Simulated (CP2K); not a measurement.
# GFN1-xTB run of C2H4BFO (SMILES CC1(F)BO1)

Aim: the energy difference between two shapes of C2H4BFO at GFN1-xTB, from 2 runs. 

Program for the calculation: CP2K 2026.2.

## Step 1: Starting point

C2H4BFO has 9 atoms, charge 0, and is taken as a singlet. As SMILES, `CC1(F)BO1`. Geometry: relaxed at GFN2-xTB.

Bond lengths: C1–C2 1.505 Å, C2–F3 1.381 Å, C2–B4 1.512 Å, C2–O5 1.433 Å, B4–O5 1.325 Å, C1–H6 1.086 Å, C1–H7 1.088 Å, C1–H8 1.089 Å, B4–H9 1.149 Å. Some angles: C1–C2–F3 110.7°, C1–C2–B4 130.4°, C1–C2–O5 116.9°, F3–C2–B4 118.1°, F3–C2–O5 110.3°, B4–C2–O5 53.4°, C2–B4–O5 60.3°, C2–O5–B4 66.4°, C2–C1–H6 109.6°, C2–C1–H7 109.2°.

## Step 2: Energy and forces at GFN1-xTB

job.inp reads:

```
&global
 project_name job
 run_type ENERGY_FORCE
 print_level MEDIUM
&end global

&force_eval
 method QUICKSTEP
 &dft
  &qs
   method XTB
   eps_default 1.0E-10
   &xtb
    gfn_type TBLITE
    &tblite
     method GFN1
    &end tblite
    check_atomic_charges F
   &end xtb
  &end qs
  &poisson
   periodic NONE
   poisson_solver ANALYTIC
  &end poisson
  &scf
   scf_guess ATOMIC
   eps_scf 1.0E-06
   max_scf 150
   added_mos 8
   &diagonalization
    algorithm STANDARD
   &end diagonalization
   &mixing
    method DIRECT_P_MIXING
    alpha 0.4
   &end mixing
  &end scf
  &print
   &moments
    periodic F
    reference COM
    max_moment 1
   &end moments
   &mo ON
    energies T
    occupation_numbers T
    ndigits 6
    &each
     qs_scf 0
    &end each
    add_last NUMERIC
   &end mo
   &hirshfeld OFF
   &end hirshfeld
  &end print
 &end dft
 &subsys
  &cell
   abc 13.1 13.2 14.4
   periodic NONE
  &end cell
  &coord
   C     -0.219310    -0.735910    -0.878910
   C      0.400630     0.185770     0.136630
   F      1.760450     0.299730    -0.072670
   B     -0.177080     0.779460     1.401940
   O     -0.190570     1.483700     0.279400
   H     -1.294940    -0.767450    -0.733450
   H      0.192050    -1.735310    -0.753630
   H     -0.000830    -0.389120    -1.888070
   H     -0.470390     0.879130     2.508760
  &end coord
  &topology
   &center_coordinates
   &end center_coordinates
  &end topology
 &end subsys
 &print
  &forces ON
  &end forces
 &end print
&end force_eval
```

On the command line:

```bash
$ OMP_NUM_THREADS=1 cp2k.psmp -i job.inp -o job.out
```

Standard output:

```text
CP2K| version string:                                       CP2K version 2026.2
[...]
 GLOBAL| Method name                                                        CP2K
[...]
 GLOBAL| Run type                                                   ENERGY_FORCE
[...]
                             - Atoms:                                          9
[...]
                             - Spherical basis functions:                     28
[...]
 Number of electrons:                                                         28
[...]
  *** SCF run converged in    12 steps ***
[...]
  Fermi energy:                                                -0.28567367595473
[...]
 TB_DIPOLE| Moment [Debye]         -1.81994936      -2.16231308       1.44787440
 TB_DIPOLE| Derivative [a.u.]       0.00000000       0.00000000       0.00000000
[...]
 ENERGY| Total FORCE_EVAL ( QS ) energy [hartree]            -17.615606493546444
 FORCES| Atomic forces [hartree/bohr]
 FORCES|   Atom     x               y               z               |f|
 FORCES|      1  2.33627693E-03  2.56149802E-03 -9.34097705E-04   3.59054321E-03
 FORCES|      2  1.13030518E-02 -7.74827124E-03  4.97837127E-03   1.45800847E-02
 FORCES|      3 -8.96513826E-03 -2.11472270E-03  3.50601696E-04   9.21784561E-03
 FORCES|      4  5.45753753E-03 -1.33202819E-02  9.68054195E-03   1.73472625E-02
 FORCES|      5 -7.22337942E-03  1.95127829E-02 -1.77538056E-02   2.73518467E-02
 FORCES|      6 -1.34435675E-03  2.44466497E-04  3.26102093E-04   1.40477810E-03
 FORCES|      7  2.67290691E-04 -6.80207214E-04  2.76776909E-04   7.81493202E-04
 FORCES|      8 -7.62885189E-05  4.41079251E-04 -7.85223575E-04   9.03851153E-04
 FORCES|      9 -1.75499405E-03  1.10365640E-03  3.86073296E-03   4.38215934E-03
 FORCES| Sum    -1.69352379E-16  1.49186219E-16  4.33680869E-18
 FORCES| Total atomic force                                       2.25733392E-16
[...]
```

It took 0.95 s on 1 thread of Intel Xeon 6975P-C (Granite Rapids), shared host; peak memory 0.19 GiB.

## Step 3: The distorted shape, same level

job.inp reads:

```
&global
  project_name job
  run_type ENERGY_FORCE
  print_level MEDIUM
&end global
&force_eval
  method Quickstep
  &dft
    charge 0
    multiplicity 1
    &qs
      method XTB
      eps_default 1.0E-10
      &xtb
        gfn_type TBLITE
        &tblite
          method GFN1
        &end tblite
        check_atomic_charges F
      &end xtb
    &end qs
    # isolated system
    &poisson
      periodic NONE
      poisson_solver ANALYTIC
    &end poisson
    &scf
      scf_guess ATOMIC
      eps_scf 1.0E-06
      max_scf 150
      added_mos 8
      &diagonalization
        algorithm STANDARD
      &end diagonalization
      &mixing
        method DIRECT_P_MIXING
        alpha 0.4
      &end mixing
    &end scf
    # extra output
    &print
      &moments
        periodic F
        reference COM
        max_moment 1
      &end moments
      &mo ON
        energies T
        occupation_numbers T
        ndigits 6
        &each
          qs_scf 0
        &end each
        add_last NUMERIC
      &end mo
      &hirshfeld OFF
      &end hirshfeld
    &end print
  &end dft
  &subsys
    &cell
      abc [angstrom] 13.1 13.1 14.4
      periodic NONE
    &end cell
    &coord
      C     -0.182920    -0.715925    -0.873336
      C      0.328297     0.291463     0.151117
      F      1.768485     0.278629    -0.050610
      B     -0.113725     0.878532     1.360593
      O     -0.183143     1.408392     0.279562
      H     -1.332208    -0.714628    -0.707866
      H      0.203502    -1.710404    -0.755800
      H      0.041790    -0.373927    -1.968629
      H     -0.486682     0.788575     2.459781
    &end coord
    &topology
      &center_coordinates
      &end center_coordinates
    &end topology
  &end subsys
  &print
    &forces ON
    &end forces
  &end print
&end force_eval
```

On the command line:

```bash
$ OMP_NUM_THREADS=1 cp2k.psmp -i job.inp -o job.out
```

Standard output:

```text
CP2K| version string:                                       CP2K version 2026.2
[...]
 GLOBAL| Method name                                                        CP2K
[...]
 GLOBAL| Run type                                                   ENERGY_FORCE
[...]
                             - Atoms:                                          9
[...]
                             - Spherical basis functions:                     28
[...]
 Number of electrons:                                                         28
[...]
  *** SCF run converged in    11 steps ***
[...]
  Fermi energy:                                                -0.26581396141427
[...]
 TB_DIPOLE| Moment [Debye]         -2.32716798      -1.12014815       1.61800669
 TB_DIPOLE| Derivative [a.u.]       0.00000000       0.00000000       0.00000000
[...]
 ENERGY| Total FORCE_EVAL ( QS ) energy [hartree]            -17.543401134075705
 FORCES| Atomic forces [hartree/bohr]
 FORCES|   Atom     x               y               z               |f|
 FORCES|      1 -4.02649163E-02  2.82990467E-02 -2.42879457E-02   5.48817259E-02
 FORCES|      2  1.23442594E-01 -2.15292094E-01 -6.54792389E-02   2.56663769E-01
 FORCES|      3 -1.59259246E-02  9.45049832E-03  7.98040195E-04   1.85360152E-02
 FORCES|      4 -1.56739399E-02 -8.64385356E-02  2.17194725E-01   2.34287945E-01
 FORCES|      5 -8.54172165E-02  2.73156111E-01 -1.58961732E-01   3.27382336E-01
 FORCES|      6  3.41239179E-02 -4.26147369E-03 -1.06630959E-02   3.60042156E-02
 FORCES|      7  4.31717418E-03 -5.47504220E-03  5.22564870E-03   8.71329354E-03
 FORCES|      8 -8.10627081E-03 -8.75771271E-03  3.81230076E-02   3.99471259E-02
 FORCES|      9  3.50458189E-03  9.31920190E-03 -1.94940903E-03   1.01454331E-02
 FORCES| Sum    -5.63785130E-17 -1.23165367E-16  1.08420217E-18
 FORCES| Total atomic force                                       1.35460030E-16
[...]
```

Wall time 0.88 s (1 thread of Intel Xeon 6975P-C (Granite Rapids), shared host); peak memory 0.19 GiB.

## Step 4: Results

Level: GFN1-xTB.

| quantity | value |
| --- | --- |
| first shape: total energy | -17.61561 Eh |
| first shape: dipole moment (from atomic charges alone) | 3.18 D |
| first shape: HOMO energy | -11.86 eV |
| first shape: LUMO energy | -6.88 eV |
| first shape: HOMO–LUMO gap | 4.98 eV |
| first shape: largest force on an atom | 1.406 eV/Å |
| distorted shape: total energy | -17.54340 Eh |
| distorted shape: dipole moment (from atomic charges alone) | 3.05 D |
| distorted shape: HOMO energy | -11.44 eV |
| distorted shape: LUMO energy | -6.34 eV |
| distorted shape: HOMO–LUMO gap | 5.10 eV |
| distorted shape: largest force on an atom | 16.835 eV/Å |
| energy change with the atoms displaced | 1.965 eV |

What this shows: With the atoms displaced the energy rises by 1.96 eV (45 kcal/mol). The first shape isn't relaxed at this level, so the change isn't measured from a minimum. The largest force (first shape) is 1.41 eV/Å: the shape isn't a stationary point for this species at this level. The dipole (first shape) comes from point charges on the atoms alone, without atomic dipoles, so it is partial. The dipole (distorted shape) comes from point charges on the atoms alone, without atomic dipoles, so it is partial.
